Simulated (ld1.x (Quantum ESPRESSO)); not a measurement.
# A TM potential for bromine, from input to tests, part 2 of 2

Task: generate the file, and judge it by its errors in other configurations, its logarithmic derivatives, its ghosts and its cutoff.

ld1.x (Quantum ESPRESSO) 7.5; PBEsol, scalar-relativistic. The steps go on from the part before.

## Step 3: Configuration tests

Br.test.in

```
 &input
   title='Br', zed=35., rel=1, dft='PBESOL', iswitch=2,
   config='[Ar] 3d10 4s2 4p5'
 /
 &test
   file_pseudo='Br.UPF', nconf=8,
   configts(1)='3s2 3p6 3d10 4s2 4p5',
   configts(2)='3s2 3p6 3d10 4s2 4p4',
   configts(3)='3s2 3p6 3d10 4s2 4p3',
   configts(4)='3s2 3p6 3d10 4s2 4p2',
   configts(5)='3s2 3p6 3d9 4s2 4p5',
   configts(6)='3s2 3p6 3d10 4s2 4p4.5',
   configts(7)='3s2 3p6 3d10 4s1 4p5',
   configts(8)='3s2 3p6 3d10 4s2 4p5.3'
 /
```

Launch:

```bash
$ ld1.x < Br.test.in > Br.test.out
```

Br.test.out, the pseudopotential blocks, each with the warnings that came before it:

```text
     Warning: convergence not achieved
     ---------------------- Testing the pseudopotential ----------------------

     Br
     scalar relativistic calculation

     atomic number is 35.00   valence charge is 25.00
     dft =PBESOL   lsd =0 sic =0 latt =0  beta=0.20 tr2=1.0E-14
     mesh =1213 r(mesh) =  98.95369 xmin = -7.00 dx = 0.01250

     n l     nl             e AE (Ry)        e PS (Ry)    De AE-PS (Ry)
     1 0     3S   1( 2.00)      -17.46564      -17.46591        0.00027
     2 1     3P   1( 6.00)      -12.73409      -12.73456        0.00047
     3 2     3D   1(10.00)       -4.90328       -4.90336        0.00007
     2 0     4S   1( 2.00)       -1.47978       -1.55106        0.07128  !
     3 1     4P   1( 5.00)       -0.57733       -0.59211        0.01478  !

     eps = 1.9E-13  iter =201

     Etot =   -5209.380599 Ry,   -2604.690299 Ha,  -70877.233787 eV
     Etotps =  -827.558321 Ry,    -413.779161 Ha,  -11259.504561 eV

     Ekin =     501.038107 Ry,     250.519053 Ha,    6816.970721 eV
     Encl =   -1736.276450 Ry,    -868.138225 Ha,  -23623.244551 eV
     Ehrt =     680.196504 Ry,     340.098252 Ha,    9254.544892 eV
     Ecxc =     -60.966295 Ry,     -30.483148 Ha,    -829.488707 eV
     Epseu=    -211.550186 Ry,    -105.775093 Ha,   -2878.286917 eV

     ---------------------- End of pseudopotential test ----------------------

     ---------------------- Testing the pseudopotential ----------------------

     Br
     scalar relativistic calculation

     atomic number is 35.00   valence charge is 25.00
     dft =PBESOL   lsd =0 sic =0 latt =0  beta=0.20 tr2=1.0E-14
     mesh =1213 r(mesh) =  98.95369 xmin = -7.00 dx = 0.01250

     n l     nl             e AE (Ry)        e PS (Ry)    De AE-PS (Ry)
     1 0     3S   1( 2.00)      -18.29025      -18.30080        0.01055  !
     2 1     3P   1( 6.00)      -13.55852      -13.56913        0.01061  !
     3 2     3D   1(10.00)       -5.72650       -5.73676        0.01026  !
     2 0     4S   1( 2.00)       -2.23456       -2.31749        0.08293  !
     3 1     4P   1( 4.00)       -1.28438       -1.30756        0.02318  !

     eps = 7.6E-15  iter = 35

     Etot =   -5208.457936 Ry,   -2604.228968 Ha,  -70864.680322 eV
     Etotps =  -826.616526 Ry,    -413.308263 Ha,  -11246.690777 eV
     dEtot_ae =       0.922663 Ry
     dEtot_ps =       0.941796 Ry,   Delta E=      -0.019133 Ry

     Ekin =     500.338851 Ry,     250.169425 Ha,    6807.456859 eV
     Encl =   -1715.352828 Ry,    -857.676414 Ha,  -23338.564175 eV
     Ehrt =     660.232755 Ry,     330.116377 Ha,    8982.924251 eV
     Ecxc =     -60.304144 Ry,     -30.152072 Ha,    -820.479673 eV
     Epseu=    -211.531159 Ry,    -105.765580 Ha,   -2878.028039 eV

     ---------------------- End of pseudopotential test ----------------------

     ---------------------- Testing the pseudopotential ----------------------

     Br
     scalar relativistic calculation

     atomic number is 35.00   valence charge is 25.00
     dft =PBESOL   lsd =0 sic =0 latt =0  beta=0.20 tr2=1.0E-14
     mesh =1213 r(mesh) =  98.95369 xmin = -7.00 dx = 0.01250

     n l     nl             e AE (Ry)        e PS (Ry)    De AE-PS (Ry)
     1 0     3S   1( 2.00)      -19.23908      -19.26032        0.02124  !
     2 1     3P   1( 6.00)      -14.50693      -14.52798        0.02105  !
     3 2     3D   1(10.00)       -6.67260       -6.69339        0.02079  !
     2 0     4S   1( 2.00)       -3.07656       -3.17224        0.09567  !
     3 1     4P   1( 3.00)       -2.07585       -2.10767        0.03182  !

     eps = 8.0E-15  iter = 29

     Etot =   -5206.784285 Ry,   -2603.392143 Ha,  -70841.909143 eV
     Etotps =  -824.915110 Ry,    -412.457555 Ha,  -11223.541833 eV
     dEtot_ae =       2.596313 Ry
     dEtot_ps =       2.643212 Ry,   Delta E=      -0.046898 Ry

     Ekin =     499.216747 Ry,     249.608374 Ha,    6792.189867 eV
     Encl =   -1691.290738 Ry,    -845.645369 Ha,  -23011.182763 eV
     Ehrt =     638.250002 Ry,     319.125001 Ha,    8683.833667 eV
     Ecxc =     -59.542846 Ry,     -29.771423 Ha,    -810.121686 eV
     Epseu=    -211.548276 Ry,    -105.774138 Ha,   -2878.260918 eV

     ---------------------- End of pseudopotential test ----------------------

     Warning: convergence not achieved
     ---------------------- Testing the pseudopotential ----------------------

     Br
     scalar relativistic calculation

     atomic number is 35.00   valence charge is 25.00
     dft =PBESOL   lsd =0 sic =0 latt =0  beta=0.20 tr2=1.0E-14
     mesh =1213 r(mesh) =  98.95369 xmin = -7.00 dx = 0.01250

     n l     nl             e AE (Ry)        e PS (Ry)    De AE-PS (Ry)
     1 0     3S   1( 2.00)      -20.29255      -20.32513        0.03258  !
     2 1     3P   1( 6.00)      -15.55970      -15.59171        0.03201  !
     3 2     3D   1(10.00)       -7.72184       -7.75372        0.03187  !
     2 0     4S   1( 2.00)       -3.98665       -4.09626        0.10960  !
     3 1     4P   1( 2.00)       -2.93419       -2.97497        0.04077  !

     eps = 2.4E-13  iter =201

     Etot =   -5204.284670 Ry,   -2602.142335 Ha,  -70807.900139 eV
     Etotps =  -822.378809 Ry,    -411.189405 Ha,  -11189.033709 eV
     dEtot_ae =       5.095929 Ry
     dEtot_ps =       5.179512 Ry,   Delta E=      -0.083583 Ry

     Ekin =     497.660012 Ry,     248.830006 Ha,    6771.009400 eV
     Encl =   -1664.574199 Ry,    -832.287099 Ha,  -22647.685732 eV
     Ehrt =     614.859383 Ry,     307.429692 Ha,    8365.588084 eV
     Ecxc =     -58.714085 Ry,     -29.357043 Ha,    -798.845823 eV
     Epseu=    -211.609920 Ry,    -105.804960 Ha,   -2879.099638 eV

     ---------------------- End of pseudopotential test ----------------------

     ---------------------- Testing the pseudopotential ----------------------

     Br
     scalar relativistic calculation

     atomic number is 35.00   valence charge is 25.00
     dft =PBESOL   lsd =0 sic =0 latt =0  beta=0.20 tr2=1.0E-14
     mesh =1213 r(mesh) =  98.95369 xmin = -7.00 dx = 0.01250

     n l     nl             e AE (Ry)        e PS (Ry)    De AE-PS (Ry)
     1 0     3S   1( 2.00)      -19.26295      -19.25238       -0.01057  !
     2 1     3P   1( 6.00)      -14.51480      -14.50226       -0.01254  !
     3 2     3D   1( 9.00)       -6.67121       -6.64129       -0.02993  !
     2 0     4S   1( 2.00)       -2.43411       -2.53060        0.09649  !
     3 1     4P   1( 5.00)       -1.41903       -1.44381        0.02478  !

     eps = 6.7E-15  iter =107

     Etot =   -5203.615399 Ry,   -2601.807700 Ha,  -70798.794254 eV
     Etotps =  -821.805140 Ry,    -410.902570 Ha,  -11181.228545 eV
     dEtot_ae =       5.765199 Ry
     dEtot_ps =       5.753181 Ry,   Delta E=       0.012018 Ry

     Ekin =     484.935593 Ry,     242.467797 Ha,    6597.884865 eV
     Encl =   -1687.156709 Ry,    -843.578354 Ha,  -22954.936432 eV
     Ehrt =     642.640134 Ry,     321.320067 Ha,    8743.564445 eV
     Ecxc =     -58.867864 Ry,     -29.433932 Ha,    -800.938099 eV
     Epseu=    -203.356293 Ry,    -101.678147 Ha,   -2766.803324 eV

     ---------------------- End of pseudopotential test ----------------------

     ---------------------- Testing the pseudopotential ----------------------

     Br
     scalar relativistic calculation

     atomic number is 35.00   valence charge is 25.00
     dft =PBESOL   lsd =0 sic =0 latt =0  beta=0.20 tr2=1.0E-14
     mesh =1213 r(mesh) =  98.95369 xmin = -7.00 dx = 0.01250

     n l     nl             e AE (Ry)        e PS (Ry)    De AE-PS (Ry)
     1 0     3S   1( 2.00)      -17.86070      -17.86608        0.00537  !
     2 1     3P   1( 6.00)      -13.12908      -13.13460        0.00552  !
     3 2     3D   1(10.00)       -5.29780       -5.30294        0.00514  !
     2 0     4S   1( 2.00)       -1.84461       -1.92158        0.07697  !
     3 1     4P   1( 4.50)       -0.91882       -0.93778        0.01896  !

     eps = 7.7E-15  iter =193

     Etot =   -5209.007714 Ry,   -2604.503857 Ha,  -70872.160430 eV
     Etotps =  -827.176933 Ry,    -413.588466 Ha,  -11254.315506 eV
     dEtot_ae =       0.372885 Ry
     dEtot_ps =       0.381388 Ry,   Delta E=      -0.008504 Ry

     Ekin =     500.740786 Ry,     250.370393 Ha,    6812.925470 eV
     Encl =   -1726.249581 Ry,    -863.124790 Ha,  -23486.822048 eV
     Ehrt =     670.518920 Ry,     335.259460 Ha,    9122.874657 eV
     Ecxc =     -60.650072 Ry,     -30.325036 Ha,    -825.186273 eV
     Epseu=    -211.536986 Ry,    -105.768493 Ha,   -2878.107311 eV

     ---------------------- End of pseudopotential test ----------------------

     ---------------------- Testing the pseudopotential ----------------------

     Br
     scalar relativistic calculation

     atomic number is 35.00   valence charge is 25.00
     dft =PBESOL   lsd =0 sic =0 latt =0  beta=0.20 tr2=1.0E-14
     mesh =1213 r(mesh) =  98.95369 xmin = -7.00 dx = 0.01250

     n l     nl             e AE (Ry)        e PS (Ry)    De AE-PS (Ry)
     1 0     3S   1( 2.00)      -18.40776      -18.43325        0.02549  !
     2 1     3P   1( 6.00)      -13.67534      -13.70097        0.02563  !
     3 2     3D   1(10.00)       -5.84110       -5.86606        0.02496  !
     2 0     4S   1( 1.00)       -2.29463       -2.38361        0.08899  !
     3 1     4P   1( 5.00)       -1.33267       -1.35947        0.02680  !

     eps = 8.9E-15  iter =112

     Etot =   -5207.501867 Ry,   -2603.750934 Ha,  -70851.672342 eV
     Etotps =  -825.599439 Ry,    -412.799720 Ha,  -11232.852612 eV
     dEtot_ae =       1.878732 Ry
     dEtot_ps =       1.958882 Ry,   Delta E=      -0.080151 Ry

     Ekin =     501.907357 Ry,     250.953678 Ha,    6828.797469 eV
     Encl =   -1712.156538 Ry,    -856.078269 Ha,  -23295.076437 eV
     Ehrt =     657.508861 Ry,     328.754430 Ha,    8945.863786 eV
     Ecxc =     -60.188009 Ry,     -30.094005 Ha,    -818.899585 eV
     Epseu=    -212.671109 Ry,    -106.335555 Ha,   -2893.537845 eV

     ---------------------- End of pseudopotential test ----------------------

     Warning: convergence not achieved
     ---------------------- Testing the pseudopotential ----------------------

     Br
     scalar relativistic calculation

     atomic number is 35.00   valence charge is 25.00
     dft =PBESOL   lsd =0 sic =0 latt =0  beta=0.20 tr2=1.0E-14
     mesh =1213 r(mesh) =  98.95369 xmin = -7.00 dx = 0.01250

     n l     nl             e AE (Ry)        e PS (Ry)    De AE-PS (Ry)
     1 0     3S   1( 2.00)      -17.24739      -17.24461       -0.00278
     2 1     3P   1( 6.00)      -12.51586      -12.51330       -0.00256
     3 2     3D   1(10.00)       -4.68522       -4.68226       -0.00296
     2 0     4S   1( 2.00)       -1.27510       -1.34308        0.06798  !
     3 1     4P   1( 5.30)       -0.38590       -0.39817        0.01227  !

     eps = 2.1E-13  iter =201

     Etot =   -5209.524788 Ry,   -2604.762394 Ha,  -70879.195587 eV
     Etotps =  -827.706590 Ry,    -413.853295 Ha,  -11261.521863 eV
     dEtot_ae =      -0.144190 Ry
     dEtot_ps =      -0.148269 Ry,   Delta E=       0.004079 Ry

     Ekin =     501.166523 Ry,     250.583262 Ha,    6818.717917 eV
     Encl =   -1741.819905 Ry,    -870.909952 Ha,  -23698.667099 eV
     Ehrt =     685.646300 Ry,     342.823150 Ha,    9328.693151 eV
     Ecxc =     -61.138900 Ry,     -30.569450 Ha,    -831.837107 eV
     Epseu=    -211.560609 Ry,    -105.780305 Ha,   -2878.428724 eV

     ---------------------- End of pseudopotential test ----------------------
```

The tests as a table, with energies relative to 3s2 3p6 3d10 4s2 4p5. A star marks tests that logged a warning. The frozen-core shift comes from a second all-electron run, not shown, with the core orbitals held at their reference shape; it is that run's ΔE less the relaxed one.

| valence configuration | charge | ΔE all-electron (eV) | error AE − PS (meV) | frozen-core shift (meV) |
| --- | --- | --- | --- | --- |
| 3s2 3p6 3d10 4s2 4p4 | +1 | 12.553 | -260 | +0.9 |
| 3s2 3p6 3d10 4s2 4p3 | +2 | 35.325 | -638 | +2.5 |
| 3s2 3p6 3d10 4s2 4p2 * | +3 | 69.334 | -1137 | +5.1 |
| 3s2 3p6 3d9 4s2 4p5 | +1 | 78.440 | +164 | -15 |
| 3s2 3p6 3d10 4s2 4p4.5 | +0.5 | 5.073 | -116 | +0.3 |
| 3s2 3p6 3d10 4s1 4p5 | +1 | 25.561 | -1091 | +1.1 |
| 3s2 3p6 3d10 4s2 4p5.3 * | -0.3 | -1.962 | +55 | 0.0 |

## Step 4: Scattering by logarithmic derivatives

Taken from the files of the generation run. The phase is arctan(r·u′/u) with u = r·R, unwrapped, with energies in Ry. A pole is an energy at which the radial function vanishes at the test radius. The pseudo phase is shifted by a multiple of π to meet the all-electron one at the reference energy. Levels narrower than the energy grid can be missing from the poles. The last column is the largest difference on the grid between −1 and +1 Ry.

```tsv
channel	radius (bohr)	reference (Ry)	poles AE	poles PS	window around the reference with phases within 0.05 rad (Ry)	largest difference near zero (rad)
s	0.95	-17.47	-15.19	-15.21	below 0.5	0.052
p	0.95	-12.73	-10.18	-10.19	the whole range	0.012
d	0.95	-4.90	-2.28	-2.27	the whole range	0.003
```

Phases (rad) along the scan:

```
E (Ry)    s AE    s PS    d AE    d PS
-19.00  -0.238  -0.245   1.303   1.303
-18.04  -1.035  -1.036   1.293   1.293
-17.08  -1.352  -1.352   1.282   1.282
-16.12  -1.493  -1.494   1.269   1.270
-15.16  -1.573  -1.574   1.254   1.255
-14.20  -1.625  -1.626   1.236   1.237
-13.24  -1.663  -1.665   1.215   1.215
-12.28  -1.692  -1.695   1.188   1.188
-11.32  -1.717  -1.720   1.153   1.153
-10.36  -1.739  -1.743   1.104   1.105
 -9.40  -1.759  -1.764   1.032   1.033
 -8.44  -1.779  -1.785   0.915   0.916
 -7.48  -1.798  -1.805   0.689   0.690
 -6.52  -1.817  -1.826   0.178   0.180
 -5.56  -1.836  -1.847  -0.659  -0.658
 -4.60  -1.857  -1.871  -1.179  -1.179
 -3.64  -1.880  -1.897  -1.412  -1.411
 -2.68  -1.905  -1.926  -1.535  -1.534
 -1.72  -1.932  -1.959  -1.613  -1.611
 -0.76  -1.964  -1.998  -1.668  -1.666
  0.20  -2.000  -2.046  -1.713  -1.710
  1.16  -2.043  -2.103  -1.751  -1.747
  2.12  -2.094  -2.176  -1.786  -1.781
  3.08  -2.157  -2.270  -1.820  -1.813
  4.04  -2.236  -2.394  -1.855  -1.846
  5.00  -2.337  -2.562  -1.891  -1.881
```

## Step 5: Cutoff and ghost test in a Bessel basis

This step uses the generator's waves and projectors in a separate script. Basis: spherical Bessel functions vanishing at 20 bohr, q² up to the cutoff; potential fixed at the reference.

All-electron valence levels (Ry): 3p -12.7341, 4p -0.5773, 3d -4.9033, 3s -17.4656, 4s -1.4798. The lowest levels of each channel (Ry) by cutoff; the last column sums, over occupied levels, occupation times the distance from the level at 400 Ry. A positive value at high cutoff is not a bound level.

```
cutoff (Ry)      p #1     p #2     d #1      s #1     s #2    f #1  Σ f·Δε (mRy)
          8   -2.3938   0.0050   0.0706  -11.3947  -0.5510  0.1180      128898.0
         15   -4.8647  -0.0598   0.0679  -14.6582  -0.9598  0.1180      106376.3
         25   -7.5234  -0.1765   0.0144  -16.3012  -1.3133  0.1180       85312.7
         40  -10.0707  -0.3316  -0.3082  -16.5731  -1.4635  0.1180       65183.0
         55  -11.5294  -0.4479  -0.7132  -16.6484  -1.4691  0.1180       51637.9
         90  -12.5927  -0.5655  -1.7955  -17.1400  -1.5028  0.1180       32796.4
        120  -12.7124  -0.5875  -2.7629  -17.3666  -1.5329  0.1180       21780.4
        180  -12.7193  -0.5896  -4.3257  -17.4292  -1.5482  0.1180        5944.8
        260  -12.7324  -0.5913  -4.8670  -17.4495  -1.5490  0.1180         402.9
        400  -12.7341  -0.5920  -4.9025  -17.4645  -1.5510  0.1180           0.0
```

The sum stays within 10 mRy only somewhere over 300 Ry and within 1 mRy only somewhere over 300 Ry. The sum leaves out empty levels, which can need more. Ghost test: no level below the all-electron spectrum of its channel (p, d, s, f tested).

## Step 6: Results

The summary covers parts 1 to 2.

| quantity | value |
| --- | --- |
| cutoffs for 10 and 1 mRy, occupied levels | over 300 Ry and over 300 Ry |
| bound ghosts | none found |
| largest miss of a reference level | 970 meV (4s) |
| largest test error (AE − PS) | -1137 meV, for 3s2 3p6 3d10 4s2 4p2 (one of 3 tests with a warning) |
| largest phase difference near zero energy, channels read | 0.052 rad |

**Reading.** Already in the reference configuration the 4s level is off by 970 meV; it has no partial wave or projector of its own. By total energies transferability is poor: the largest error is 1137 meV on 69.3 eV, for 3s2 3p6 3d10 4s2 4p2. That test lies far up in energy; among those under 40 eV, nearer to bonding, the largest error is 1091 meV. Freezing the core alone would shift it much less, so the error comes from the pseudisation. The potential is very hard: the looser tolerance needs over 300 Ry. The Bessel-basis test finds no level below the valence levels. Of the channels read, s scatters worst near zero energy, by up to 0.05 rad. All of this concerns the isolated atom, not yet a solid.

Run time: the run behind this needed 5.1 s of wall time on one thread of Intel Xeon 6975P-C. The machine was shared with other jobs, which can slow a run.
